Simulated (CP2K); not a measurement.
# B3LYP/6-31G(d) (spherical functions) run of BGeSiH4F (SMILES F[SiH]1[BH][GeH2]1)

What is the energy change on altering one bond length of BGeSiH4F at B3LYP/6-31G* (spherical functions)? 

The calculation is run with CP2K 2026.2.

1 further run of the same task is left out (set aside as unsound or not needed).

**1. The system as given**

The species is BGeSiH4F (8 atoms), meant as a singlet with charge 0. SMILES: `F[SiH]1[BH][GeH2]1`. The shape is that of a PBE0-D4/def2-TZVP optimisation.

Bond lengths: F1–Si2 1.593 Å, Si2–B3 1.853 Å, B3–Ge4 1.921 Å, Si2–H5 1.480 Å, B3–H6 1.187 Å, Ge4–H7 1.537 Å, Ge4–H8 1.538 Å. Angles: F1–Si2–B3 128.9°, Si2–B3–Ge4 100.3°, F1–Si2–H5 105.5°, B3–Si2–H5 125.6°, Si2–B3–H6 133.1°, Ge4–B3–H6 126.6°, B3–Ge4–H7 123.7°, B3–Ge4–H8 127.8°, H7–Ge4–H8 108.5°. A long bond or contact: Si2–Ge4 2.898 Å.

**2. A single-point energy at B3LYP/6-31G(d) (spherical functions)**

run.inp reads:

```
&GLOBAL
  PROJECT_NAME run
  RUN_TYPE ENERGY
  PRINT_LEVEL MEDIUM
&END GLOBAL

&FORCE_EVAL
  METHOD QUICKSTEP
  &DFT
    BASIS_SET_FILE_NAME ./6_31gs.basis
    POTENTIAL_FILE_NAME POTENTIAL
    ! Quickstep
    &QS
      METHOD GAPW
      EPS_DEFAULT 1.0E-10
    &END QS
    ! plane-wave cutoff in Ry
    &MGRID
      CUTOFF 280
      REL_CUTOFF 50
      NGRIDS 4
    &END MGRID
    ! no periodic images
    &POISSON
      PERIODIC NONE
      POISSON_SOLVER MULTIPOLE
    &END POISSON
    &SCF
      SCF_GUESS ATOMIC
      EPS_SCF 1.0E-07
      MAX_SCF 100
      ADDED_MOS 10
      &DIAGONALIZATION
        ALGORITHM STANDARD
      &END DIAGONALIZATION
      &MIXING
        METHOD DIRECT_P_MIXING
        ALPHA 0.4
      &END MIXING
    &END SCF
    &XC
      &XC_FUNCTIONAL
        &HYB_GGA_XC_B3LYP
        &END HYB_GGA_XC_B3LYP
      &END XC_FUNCTIONAL
      ! exact exchange
      &HF
        FRACTION 0.2
        &SCREENING
          EPS_SCHWARZ 1.0E-10
        &END SCREENING
        &MEMORY
          MAX_MEMORY 1050
        &END MEMORY
      &END HF
    &END XC
    &PRINT
      &MOMENTS
        PERIODIC F
        REFERENCE COM
        MAX_MOMENT 1
      &END MOMENTS
      &MO ON
        ENERGIES T
        OCCUPATION_NUMBERS T
        NDIGITS 6
        &EACH
          QS_SCF 0
        &END EACH
        ADD_LAST NUMERIC
      &END MO
      &LOWDIN ON
      &END LOWDIN
      &HIRSHFELD OFF
      &END HIRSHFELD
    &END PRINT
  &END DFT
  ! atoms, cell and kinds
  &SUBSYS
    &CELL
      ABC 12.5 8.8 10.6
      PERIODIC NONE
    &END CELL
    &COORD
      F      3.513750     4.206200     6.352500
      Si     5.061750     4.151100     5.979500
      B      5.915850     4.772900     4.456700
      Ge     7.732950     4.300900     4.865400
      H      5.719950     3.482700     7.124500
      H      5.529850     5.317300     3.475500
      H      8.159350     3.594300     6.162400
      H      8.986250     4.543000     4.006800
    &END COORD
    &KIND F
      BASIS_SET 6-31Gs
      POTENTIAL ALL
      LEBEDEV_GRID 194
      RADIAL_GRID 100
    &END KIND
    &KIND Si
      BASIS_SET 6-31Gs
      POTENTIAL ALL
      LEBEDEV_GRID 194
      RADIAL_GRID 100
    &END KIND
    &KIND B
      BASIS_SET 6-31Gs
      POTENTIAL ALL
      LEBEDEV_GRID 194
      RADIAL_GRID 100
    &END KIND
    &KIND Ge
      BASIS_SET 6-31Gs
      POTENTIAL ALL
      LEBEDEV_GRID 194
      RADIAL_GRID 100
    &END KIND
    &KIND H
      BASIS_SET 6-31Gs
      POTENTIAL ALL
      LEBEDEV_GRID 194
      RADIAL_GRID 100
    &END KIND
  &END SUBSYS
&END FORCE_EVAL
```

Command:

```bash
$ OMP_NUM_THREADS=1 cp2k.psmp -i run.inp > run.out 2>&1
```

Log:

```text
CP2K| version string:                                       CP2K version 2026.2
 CP2K| Input file name                                                   run.inp

 GLOBAL| Basis set file name                                      ./6_31gs.basis
 GLOBAL| Potential file name                                           POTENTIAL
 GLOBAL| Coordinate file name                                      __STD_INPUT__
 GLOBAL| Method name                                                        CP2K
 GLOBAL| Project name                                                        run
 GLOBAL| Run type                                                         ENERGY
 GLOBAL| FFT library                                                       FFTW3
 GLOBAL| Diagonalization library                                       ScaLAPACK
 GLOBAL| Global print level                                               MEDIUM
 GLOBAL| Total number of message passing processes                             1
 GLOBAL| Number of threads for this process                                    1
 GLOBAL| CPU model name           Intel(R) Xeon(R) Platinum 8259CL CPU @ 2.50GHz

 CELL| Volume [angstrom^3]:                                          1166.000000
 CELL| Vector a [angstrom]:      12.500     0.000     0.000   |a| =    12.500000
 CELL| Vector b [angstrom]:       0.000     8.800     0.000   |b| =     8.800000
 CELL| Vector c [angstrom]:       0.000     0.000    10.600   |c| =    10.600000
 CELL| Angle (b,c), alpha [degree]:                                    90.000000
 CELL| Angle (a,c), beta  [degree]:                                    90.000000
 CELL| Angle (a,b), gamma [degree]:                                    90.000000
 CELL| Numerically orthorhombic:                                             YES
 CELL| Periodicity                                                          NONE

 GENERATE|  Preliminary Number of Bonds generated:                             0
 GENERATE|  Achieved consistency in connectivity generation.

 PW_GRID| Information for grid number                                          1
 PW_GRID| Cutoff [a.u.]                                                     20.4
 PW_GRID| spherical cutoff:                                                   NO
 PW_GRID|   Bounds   1              0      49                Points:          50
 PW_GRID|   Bounds   2              0      49                Points:          50
 PW_GRID|   Bounds   3              0      49                Points:          50
 PW_GRID| Volume element (a.u.^3)  0.6295E-01     Volume (a.u.^3)      7868.5581
 PW_GRID| Grid span                                                    HALFSPACE

 DFT| Spin restricted Kohn-Sham (RKS) calculation                            RKS
 DFT| Multiplicity                                                             1
 DFT| Number of spin states                                                    1
 DFT| Charge                                                                   0
 DFT| Self-interaction correction (SIC)                                       NO
 DFT| Cutoffs: density                                              1.000000E-10
 DFT|          gradient                                             1.000000E-10
 DFT|          tau                                                  1.000000E-10
 DFT|          cutoff_smoothing_range                               0.000000E+00
 DFT| XC density smoothing                                                  NONE
 DFT| XC derivatives                                                          PW

 FUNCTIONAL| HYB_GGA_XC_B3LYP:
 FUNCTIONAL| {scale=1.000, spin-unpolarized}

[... 281 lines left out ...]
  Step     Update method      Time    Convergence         Total energy    Change
[... 1 line left out ...]
  Decoupling Energy:                                              -0.0000194114
[... 2 lines left out ...]
  Decoupling Energy:                                               0.0001238423
[... 1 line left out ...]
  Decoupling Energy:                                               0.0000353635
[... 1 line left out ...]
  Decoupling Energy:                                               0.0000398680
[... 1 line left out ...]
  Decoupling Energy:                                               0.0000356945
[... 1 line left out ...]
  Decoupling Energy:                                               0.0000362516
[... 1 line left out ...]
  Decoupling Energy:                                               0.0000377515
[... 1 line left out ...]
  Decoupling Energy:                                               0.0000388161
[... 1 line left out ...]
  Decoupling Energy:                                               0.0000370503
     9 DIIS/Diag.  0.21E-03    8.3     0.00038097     -2493.3409251888 -1.57E-05
  Decoupling Energy:                                               0.0000369856
    10 DIIS/Diag.  0.15E-03    4.7     0.00007047     -2493.3409252367 -4.79E-08
  Decoupling Energy:                                               0.0000369388
    11 DIIS/Diag.  0.12E-04    4.2     0.00002873     -2493.3409252464 -9.79E-09
  Decoupling Energy:                                               0.0000369583
    12 DIIS/Diag.  0.98E-05    6.7     0.00001182     -2493.3409252466 -1.63E-10
  Decoupling Energy:                                               0.0000369431
    13 DIIS/Diag.  0.22E-05    4.4     0.00000106     -2493.3409252468 -1.49E-10
  Decoupling Energy:                                               0.0000369483
    14 DIIS/Diag.  0.46E-06    4.1     0.00000058     -2493.3409252468 -8.19E-12
  Decoupling Energy:                                               0.0000369469
    15 DIIS/Diag.  0.28E-06    4.1     0.00000015     -2493.3409252468  0.00E+00
  Decoupling Energy:                                               0.0000369474
    16 DIIS/Diag.  0.82E-07    4.2     0.00000011     -2493.3409252468 -5.00E-12
  Decoupling Energy:                                               0.0000369473
    17 DIIS/Diag.  0.92E-07    6.5     0.00000006     -2493.3409252468  4.09E-12

  *** SCF run converged in    17 steps ***

  Electronic density on regular grids:        -38.2527530213       25.7472469787
  Core density on regular grids:               64.0000000000        0.0000000000
  Hard and soft densities (Lebedev):          -78.1906010058      -52.4433312969
  Total Rho_soft + Rho1_hard - Rho1_soft      -64.0000227302
  Total charge density (r-space):              -0.0000227302
  Total Rho_soft + Rho0_soft (g-space):        -0.0000261643

  Overlap energy of the core charge distribution:               0.00002328960465
  Self energy of the core charge distribution:               -787.05333941909021
  Core Hamiltonian energy:                                  -1874.64915222898685
  Hartree energy:                                             186.66259488473833
  Exchange-correlation energy:                                -20.95255146038165
  Hartree-Fock Exchange energy:                               -22.61497279260676

  GAPW| Exc from hard and soft atomic rho1:                   -72.47216266523863
  GAPW| local Eh = 1 center integrals:                         97.73863514519429

  Total energy:                                             -2493.34092524676680

 MO| EIGENVALUES AND OCCUPATION NUMBERS
 MO|
 MO|  Index      Eigenvalue [a.u.]        Eigenvalue [eV]             Occupation
 MO|      1            -398.739099          -10850.242680               2.000000
 MO|      2             -66.171223           -1800.610541               2.000000
 MO|      3             -49.817896           -1355.613898               2.000000
[... 38 lines of this table left out ...]
 MO|     42               0.164581               4.478490               0.000000
 MO| Sum:                                                              64.000000
 MO| E(Fermi):           -0.224845 a.u.         -6.118341 eV
 MO| Band gap:            0.131616 a.u.          3.581453 eV

 !-----------------------------------------------------------------------------!
                     Mulliken Population Analysis

 #  Atom  Element  Kind  Atomic population                           Net charge
       1     F        1          9.360306                             -0.360306
       2     Si       2         13.455429                              0.544571
       3     B        3          5.043441                             -0.043441
[... 4 lines of this table left out ...]
       8     H        5          0.939076                              0.060924
 # Total charge                             64.000000                  0.000000

 !-----------------------------------------------------------------------------!

 LOWDIN POPULATION ANALYSIS

 #  Atom  Element  Kind  Atomic population                           Net charge
       1     F        1          9.237800                             -0.237800
       2     Si       2         13.407400                              0.592600
       3     B        3          5.588919                             -0.588919
[... 4 lines of this table left out ...]
       8     H        5          0.966535                              0.033465
 # Total charge                             64.000000                  0.000000

 ELECTRIC/MAGNETIC MOMENTS
  Reference Point [Bohr]             12.12218416      8.11106497      9.98689276
  Charges
    Electronic=    -64.00000000    Core=    64.00000000    Total=     0.00000000
  Dipoles are based on the traditional operator.
  Dipole moment [Debye]
    X=  0.1094021E+01 Y= -0.5791332E+00 Z=  0.8002723E+00  Total=      1.4740123

 ENERGY| Total FORCE_EVAL ( QS ) energy [hartree]          -2493.340925246766801

 MEMORY| Estimated peak process memory [MiB]                                 703

 -------------------------------------------------------------------------------
 ----                             MULTIGRID INFO                            ----
 -------------------------------------------------------------------------------
 count for grid        1:          39514          cutoff [a.u.]          140.00
 count for grid        2:           3524          cutoff [a.u.]           46.67
 count for grid        3:           1143          cutoff [a.u.]           15.56
 count for grid        4:            169          cutoff [a.u.]            5.19
 total gridlevel count  :          44350

 -------------------------------------------------------------------------------
 -                                                                             -
 -                                T I M I N G                                  -
 -                                                                             -
 -------------------------------------------------------------------------------
 SUBROUTINE                       CALLS  ASD         SELF TIME        TOTAL TIME
                                MAXIMUM       AVERAGE  MAXIMUM  AVERAGE  MAXIMUM
 CP2K                                 1  1.0    0.087    0.087  128.714  128.714
 qs_energies                          1  2.0    0.004    0.004  127.631  127.631
 scf_env_do_scf                       1  3.0    0.001    0.001  126.893  126.893
 scf_env_do_scf_inner_loop           17  4.0    0.002    0.002  126.890  126.890
 qs_ks_update_qs_env                 17  5.0    0.000    0.000  122.307  122.307
 rebuild_ks_matrix                   17  6.0    0.000    0.000  122.305  122.305
 qs_ks_build_kohn_sham_matrix        17  7.0    0.008    0.008  122.305  122.305
 calculate_vxc_atom                  17  8.0    0.936    0.936   50.953   50.953
 gaVxcgb_GC                         136  9.0   43.994   43.994   43.994   43.994
 qs_vxc_create                       17  8.0    0.004    0.004   37.373   37.373
 xc_vxc_pw_create                    17  9.0    0.272    0.272   37.368   37.368
 xc_functional_eval                 289 10.1    0.006    0.006   29.686   29.686
 libxc_lda_eval                     289 11.1   29.669   29.669   29.681   29.681
 xc_rho_set_and_dset_create          17 10.0    0.213    0.213   28.875   28.875
 hfx_ks_matrix                       17  8.0    0.001    0.001   24.539   24.539
 -------------------------------------------------------------------------------

 -------------------------------------------------------------------------------
```

Wall time 2.2 min (1 thread of Intel Xeon Platinum 8259CL at 2.50GHz (Skylake/Cascade Lake), shared host); peak memory 0.68 GiB.

[end of part 1 of 2]
